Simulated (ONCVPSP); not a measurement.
# W: an ONCV potential and its near relatives, part 2 of 3

One potential is built and tested. Then a few of its settings are changed, to learn what that costs or gains.

ONCVPSP 4.0.1; first potential PBE, fully relativistic. Step numbers count through all parts.

**6. Now with p: rc 2.8 → 3.9 bohr, nproj 2 → 1**

File W.dat:

```
# ATOM AND REFERENCE CONFIGURATION
# atsym  z   nc   nv     iexc    psfile
  W 74.00   12    3        4      upf
#
#   n    l    f
    1    0    2.00
    2    0    2.00
    2    1    6.00
    3    0    2.00
    3    1    6.00
    3    2   10.00
    4    0    2.00
    4    1    6.00
    4    2   10.00
    4    3   14.00
    5    0    2.00
    5    1    6.00
    5    2    4.00
    6    0    1.00
    6    1    1.00
#
# PSEUDOPOTENTIAL AND OPTIMIZATION
# lmax
    2
#
#   l,   rc,      ep,       ncon, nbas, qcut
    0    2.25    0.00    4    8    2.60
    1    3.90    0.00    4    8    3.00
    2    1.95    0.00    4    9    5.10
#
# LOCAL POTENTIAL
# lloc, lpopt,  rc(5),   dvloc0
    4    5    1.35    0.00
#
# VANDERBILT-KLEINMAN-BYLANDER PROJECTORs
# l, nproj, debl
    0    3    3.50
    1    1    3.90
    2    2    3.50
#
# MODEL CORE CHARGE
# icmod, fcfact, rcfact
    0    0.00    0.00
#
# LOG DERIVATIVE ANALYSIS
# epsh1, epsh2, depsh
   -2.00    5.00    0.02
#
# OUTPUT GRID
# rlmax, drl
    6.00    0.01
#
# TEST CONFIGURATIONS
# ncnf
    4
# nvcnf
#   n    l    f
    3
    5    2    4.00
    6    0    2.00
    6    1    0.00
#
    3
    5    2    4.00
    6    0    1.00
    6    1    0.00
#
    3
    5    2    4.00
    6    0    0.00
    6    1    0.00
#
    3
    5    2    2.00
    6    0    0.00
    6    1    0.00
#
```

Run with:

```console
oncvpspr.x < W.dat > W.out
```

The output, W.out (without the consistency checks and plot data):

```text
ONCVPSP  (Optimized Norm-Conservinng Vanderbilt PSeudopotential)
relativistic version 4.0.1

[... all-electron levels as in step 2 ...]

Begin loop to  construct optimized pseudo wave functions
and semi-local pseudopoentials for all angular momenta

   Wellstate for l =  0  n =  8 kap= -1
     eigenvalue =   3.2521
     asymptotic potential =   3.7521
     half-point radius =  3.5769

   Wellstate for l =  0  n = 10 kap= -1
     eigenvalue =   6.7521
     asymptotic potential =   7.2521
     half-point radius =  3.9876

Calculating optimized projector #   1

 for l=   0

    Fraction of norm inside rc  0.213476
    Optimizing pswf for qcut=   2.60 a_B^-1,  ecut=   3.38 Ha
    Residual kinetic energy error=  8.65D-04 Ha

    Energy error per electron        Cutoff
         Ha          eV             Ha
         0.01000     0.27211        2.13
         0.00100     0.02721        3.47
         0.00010     0.00272       20.05
         0.00001     0.00027       35.28

Calculating optimized projector #   2

 for l=   0

    Fraction of norm inside rc  0.138252
    Optimizing pswf for qcut=   2.60 a_B^-1,  ecut=   3.38 Ha
    Residual kinetic energy error=  3.51D-01 Ha

    Energy error per electron        Cutoff
         Ha          eV             Ha
         0.01000     0.27211       11.77
         0.00100     0.02721       30.56
         0.00010     0.00272       47.58
         0.00001     0.00027       64.26

Calculating optimized projector #   3

 for l=   0

    Fraction of norm inside rc  0.102531
    Optimizing pswf for qcut=   2.60 a_B^-1,  ecut=   3.38 Ha
    Residual kinetic energy error=  1.01D+00 Ha

    Energy error per electron        Cutoff
         Ha          eV             Ha
         0.01000     0.27211       53.26
         0.00100     0.02721       62.37
         0.00010     0.00272       78.59
         0.00001     0.00027      113.20

Calculating optimized projector #   1

 for l=   1

    Fraction of norm inside rc  0.381119
    Optimizing pswf for qcut=   3.00 a_B^-1,  ecut=   4.50 Ha
    Residual kinetic energy error=  9.99D-07 Ha

    Energy error per electron        Cutoff
         Ha          eV             Ha
         0.01000     0.27211        0.49
         0.00100     0.02721        2.12
         0.00010     0.00272        3.17
         0.00001     0.00027        3.81

Calculating optimized projector #   1

 for l=   1

    Fraction of norm inside rc  0.490586
    Optimizing pswf for qcut=   3.00 a_B^-1,  ecut=   4.50 Ha
    Residual kinetic energy error=  1.84D-06 Ha

    Energy error per electron        Cutoff
         Ha          eV             Ha
         0.01000     0.27211        0.66
         0.00100     0.02721        2.10
         0.00010     0.00272        3.24
         0.00001     0.00027        3.94

   Wellstate for l =  2  n =  7 kap= -3
     eigenvalue =   3.2947
     asymptotic potential =   3.7947
     half-point radius =  3.1827

Calculating optimized projector #   1

 for l=   2

    Fraction of norm inside rc  0.539683
    Optimizing pswf for qcut=   5.10 a_B^-1,  ecut=  13.03 Ha
    Residual kinetic energy error=  6.82D-04 Ha

    Energy error per electron        Cutoff
         Ha          eV             Ha
         0.01000     0.27211        9.65
         0.00100     0.02721       12.52
         0.00010     0.00272       35.65
         0.00001     0.00027       78.81

Calculating optimized projector #   2

 for l=   2

    Fraction of norm inside rc  0.165828
    Optimizing pswf for qcut=   5.10 a_B^-1,  ecut=  13.03 Ha
    Residual kinetic energy error=  6.06D-03 Ha

    Energy error per electron        Cutoff
         Ha          eV             Ha
         0.01000     0.27211       12.22
         0.00100     0.02721       20.54
         0.00010     0.00272       56.21
         0.00001     0.00027       96.46

   Wellstate for l =  2  n =  7 kap=  2
     eigenvalue =   3.2670

Calculating optimized projector #   1

 for l=   2

    Fraction of norm inside rc  0.577062
    Optimizing pswf for qcut=   5.10 a_B^-1,  ecut=  13.03 Ha
    Residual kinetic energy error=  9.86D-04 Ha

    Energy error per electron        Cutoff
         Ha          eV             Ha
         0.01000     0.27211       10.08
         0.00100     0.02721       13.32
         0.00010     0.00272       51.18
         0.00001     0.00027       80.77

Calculating optimized projector #   2

 for l=   2

    Fraction of norm inside rc  0.172935
    Optimizing pswf for qcut=   5.10 a_B^-1,  ecut=  13.03 Ha
    Residual kinetic energy error=  8.22D-03 Ha

    Energy error per electron        Cutoff
         Ha          eV             Ha
         0.01000     0.27211       12.68
         0.00100     0.02721       23.21
         0.00010     0.00272       64.92
         0.00001     0.00027       99.05

Construct Vanderbilt / Kleinmman-Bylander projectors

B matrix Hermiticity error, ll=  0  kap= -1
   1   2   -2.2461D-04
   1   3   -2.5464D-04
   2   3   -2.6313D-04

  Orthonormal projector coefficients  2.9037E+01  7.4183E+00  1.1379E+00

B matrix Hermiticity error, ll=  2  kap= -3
   1   2   -3.3115D-04

  Orthonormal projector coefficients  1.3376E+01  2.2176E+00

B matrix Hermiticity error, ll=  2  kap=  2
   1   2   -3.4796D-04

  Orthonormal projector coefficients -3.1495E+01  2.8155E+00

 Orthonormal scalar projector coefficients, l =  1
  1.9329E+00  8.8426E-03

 Orthonormal spin-orbit projector coefficients, l =  1
 -3.5116E-01  9.7346E-02

 Orthonormal scalar projector coefficients, l =  2
 -5.7556E+00  3.5202E+00  1.1884E-01  4.7365E-04

 Orthonormal spin-orbit projector coefficients, l =  2
  1.7601E+01  8.5021E-02  3.3188E-02 -1.0206E-02

Pseudoatom total energy   -7.120806

Diagnostic tests using Vanderbilt-Kleinman-Bylander pseudopotentials
  relativistic with J = L +/- 1/2 projectors

   l  kap   rcore       rmatch      e in        delta e    norm test   slope test

   0  -1   2.2544743   2.3229251  -0.2479381  -0.0000000   1.0000238   1.0000170
   0  -1   2.2544743   2.3229251   3.2520619   0.0000294   1.0004941   1.0004941
   0  -1   2.2544743   2.3229251   6.7520619   0.0001359   1.0003272   1.0003272

   1  -2   3.9089447   4.0276287  -0.0722114  -0.0000002   1.0000000   1.0000088
   1   1   3.9089447   4.0276287  -0.0925188   0.0000001   1.0000002   0.9999994

   2  -3   1.9529618   2.0122580  -0.2052619  -0.0000009   1.0000476   1.0000794
   2   2   1.9529618   2.0122580  -0.2330254   0.0000178   1.0000521   1.0000949
   2  -3   1.9529618   2.0122580   3.2947381   0.0000933   1.0002788   1.0002788
   2   2   1.9529618   2.0122580   3.2714462   0.0001296   1.0004164   1.0004164

Diagnostic tests using Vanderbilt-Kleinman-Bylander pseudopotentials
  relativistic with scalar and spin-orbit non-local projectors

   l  kap   rcore       rmatch      e in        delta e    norm test   slope test

   0  -1   2.2544743   2.3229251  -0.2479381  -0.0000000   1.0000238   1.0000170
   0  -1   2.2544743   2.3229251   3.2520619   0.0000294   1.0004941   1.0004941
   0  -1   2.2544743   2.3229251   6.7520619   0.0001359   1.0003272   1.0003272

   1  -2   3.9089447   4.0276287  -0.0722114  -0.0000002   1.0000000   1.0000088
   1   1   3.9089447   4.0276287  -0.0925188   0.0000001   1.0000002   0.9999994

   2  -3   1.9529618   2.0122580  -0.2052619   0.0007888   1.0003983   1.0045740
   2   2   1.9529618   2.0122580  -0.2330254  -0.0012759   0.9996208   0.9942369
   2  -3   1.9529618   2.0122580   3.2947381   0.0002082   1.0001705   1.0001705
   2   2   1.9529618   2.0122580   3.2714462  -0.0002528   1.0006267   1.0006267

Ghost test for J = L + 1/2

 Testing for bound ghosts
   n   l    E NL Schr. Eq   E Basis Diag.   E Cutoff

   1   0       -0.247938       -0.241844     68.08

       1                       -2.574125     14.49  WARNING - GHOST(-)
   2   1       -0.072212       -0.070978     14.49

   3   2       -0.205263       -0.201730    116.12

 Testing for highly-localized positive-energy ghosts
       l    <radius>/rc     E Basis Diag.   E Cutoff

       0        0.316204        2.927434     68.08  WARNING - GHOST(+)

       0        0.944052        9.431981     68.08  WARNING - GHOST(+)

       0        0.970124       20.328592     68.08  WARNING - GHOST(+)

       0        0.673098       58.839065     68.08  WARNING - GHOST(+)

       2        0.722677       23.918819    116.12  WARNING - GHOST(+)

Ghost test for J = L - 1/2

 Testing for bound ghosts
   n   l    E NL Schr. Eq   E Basis Diag.   E Cutoff

   1   0       -0.247938       -0.241844     68.08

       1                       -2.137915     14.49  WARNING - GHOST(-)
   2   1       -0.092519       -0.091948     14.49

       2                      -11.340216    116.12  WARNING - GHOST(-)
   3   2       -0.233008       -0.230375    116.12

 Testing for highly-localized positive-energy ghosts
       l    <radius>/rc     E Basis Diag.   E Cutoff

       0        0.316204        2.927434     68.08  WARNING - GHOST(+)

       0        0.944052        9.431981     68.08  WARNING - GHOST(+)

       0        0.970124       20.328592     68.08  WARNING - GHOST(+)

       0        0.673098       58.839065     68.08  WARNING - GHOST(+)

Test configuration 0

   n   l kap    f        eae           eps        diff
   1   0  -1  2.0000-2550.45948435
   2   0  -1  2.0000 -439.94018397
   2   1  -2  4.0000 -370.94000462
   2   1   1  2.0000 -420.65779872
   3   0  -1  2.0000 -101.35828759
   3   1  -2  4.0000  -82.03065401
   3   1   1  2.0000  -92.78163187
   3   2  -3  6.0000  -65.27395513
   3   2   2  4.0000  -67.61154740
   4   0  -1  2.0000  -20.95535080
   4   1  -2  4.0000  -14.90863904
   4   1   1  2.0000  -17.39991162
   4   2  -3  6.0000   -8.61614644
   4   2   2  4.0000   -9.07510313
   4   3  -4  8.0000   -1.23839282
   4   3   3  6.0000   -1.32061463
   5   0  -1  2.0000   -2.95726270
   5   1  -2  4.0000   -1.54499283
   5   1   1  2.0000   -1.90584770
   5   2  -3  2.4000   -0.20526187   -0.20526279   -9.20E-07
   5   2   2  1.6000   -0.23302541   -0.23300759    1.78E-05
   6   0  -1  1.0000   -0.24793810   -0.24793811   -1.06E-08
   6   1  -2  0.6667   -0.07221138   -0.07221154   -1.53E-07
   6   1   1  0.3333   -0.09251879   -0.09251874    5.92E-08

    Total energies and differences
      AE_ref= -1.61657099E+04  AE_tst= -1.61657099E+04  dif=  0.00E+00
      PS_ref= -7.12080593E+00  PS_tst= -7.12080593E+00  dif=  1.15E-14
      PSP excitation error= -1.15E-14

Test configuration 1

   n   l kap    f        eae           eps        diff
   1   0  -1  2.0000-2550.40058595
   2   0  -1  2.0000 -439.88247701
   2   1  -2  4.0000 -370.88232281
   2   1   1  2.0000 -420.60005614
   3   0  -1  2.0000 -101.30038078
   3   1  -2  4.0000  -81.97274974
   3   1   1  2.0000  -92.72373448
   3   2  -3  6.0000  -65.21612375
   3   2   2  4.0000  -67.55372411
   4   0  -1  2.0000  -20.89733444
   4   1  -2  4.0000  -14.85066119
   4   1   1  2.0000  -17.34191142
   4   2  -3  6.0000   -8.55824513
   4   2   2  4.0000   -9.01718974
   4   3  -4  8.0000   -1.18052063
   4   3   3  6.0000   -1.26274063
   5   0  -1  2.0000   -2.89914848
   5   1  -2  4.0000   -1.48675416
   5   1   1  2.0000   -1.84759881
   5   2  -3  2.4000   -0.15439274   -0.15415376    2.39E-04
   5   2   2  1.6000   -0.18115084   -0.18079089    3.60E-04
   6   0  -1  2.0000   -0.21012278   -0.21043118   -3.08E-04
   6   1  -2  0.0000   -0.04560699   -0.04560699    0.00E+00
   6   1   1  0.0000   -0.06318342   -0.06318342    0.00E+00

    Total energies and differences
      AE_ref= -1.61657099E+04  AE_tst= -1.61658737E+04  dif= -1.64E-01
      PS_ref= -7.12080593E+00  PS_tst= -7.28474881E+00  dif= -1.64E-01
      PSP excitation error=  1.48E-04

Test configuration 2

   n   l kap    f        eae           eps        diff
   1   0  -1  2.0000-2550.67762703
   2   0  -1  2.0000 -440.15724670
   2   1  -2  4.0000 -371.15712075
   2   1   1  2.0000 -420.87500684
   3   0  -1  2.0000 -101.57528561
   3   1  -2  4.0000  -82.24765849
   3   1   1  2.0000  -92.99864163
   3   2  -3  6.0000  -65.49089778
   3   2   2  4.0000  -67.82848913
   4   0  -1  2.0000  -21.17232265
   4   1  -2  4.0000  -15.12559155
   4   1   1  2.0000  -17.61687971
   4   2  -3  6.0000   -8.83304822
   4   2   2  4.0000   -9.29201404
   4   3  -4  8.0000   -1.45525890
   4   3   3  6.0000   -1.53748002
   5   0  -1  2.0000   -3.17411888
   5   1  -2  4.0000   -1.76271931
   5   1   1  2.0000   -2.12315492
   5   2  -3  2.4000   -0.41968470   -0.41884616    8.39E-04
   5   2   2  1.6000   -0.44827350   -0.44737164    9.02E-04
   6   0  -1  1.0000   -0.44765479   -0.44723778    4.17E-04
   6   1  -2  0.0000   -0.24249394   -0.24249394    0.00E+00
   6   1   1  0.0000   -0.27143694   -0.27143694    0.00E+00

    Total energies and differences
      AE_ref= -1.61657099E+04  AE_tst= -1.61655470E+04  dif=  1.63E-01
      PS_ref= -7.12080593E+00  PS_tst= -6.95798774E+00  dif=  1.63E-01
      PSP excitation error=  4.89E-05

Test configuration 3

psatom_r: WARNING lschvkbb convergence error n,l,kap,iter=   2   1  -2

,
ea(ii),et,emin,emax -3.794554E-01 -3.879877E-01 -3.879877E-01 -3.879877E-01
run_config_r: WARNING for fully non-local PS atom,
 WARNING no output for configuration 4

Test configuration 4

psatom_r: WARNING lschvkbb convergence error n,l,kap,iter=   2   1  -2

ea(ii),et,emin,emax -7.221154E-02 -7.943269E-02 -7.943269E-02 -7.943269E-02
run_config_r: WARNING for fully non-local PS atom,
 WARNING no output for configuration 5
```

Wall time 5.4 s (1 thread, shared host).

2 tests gave no usable energy difference (5d4 6s0 6p0; 5d2 6s0 6p0).

The tests as a table, with energies relative to 5d4 6s1 6p1.

```csv
valence configuration,charge,ΔE all-electron (eV),error AE − PS (meV)
5d4 6s2 6p0,0,-4.457,+4.0
5d4 6s1 6p0,+1,4.432,+1.3
```

Compared with the first run, the loose cutoff stays at 13 Ha, the largest error in the tests that it solved is +4.0 meV (5d4 6s2 6p0) and a bound ghost stands, in more channels than before (p3/2, p1/2, d3/2).

(Part 2 of 3 ends here.)
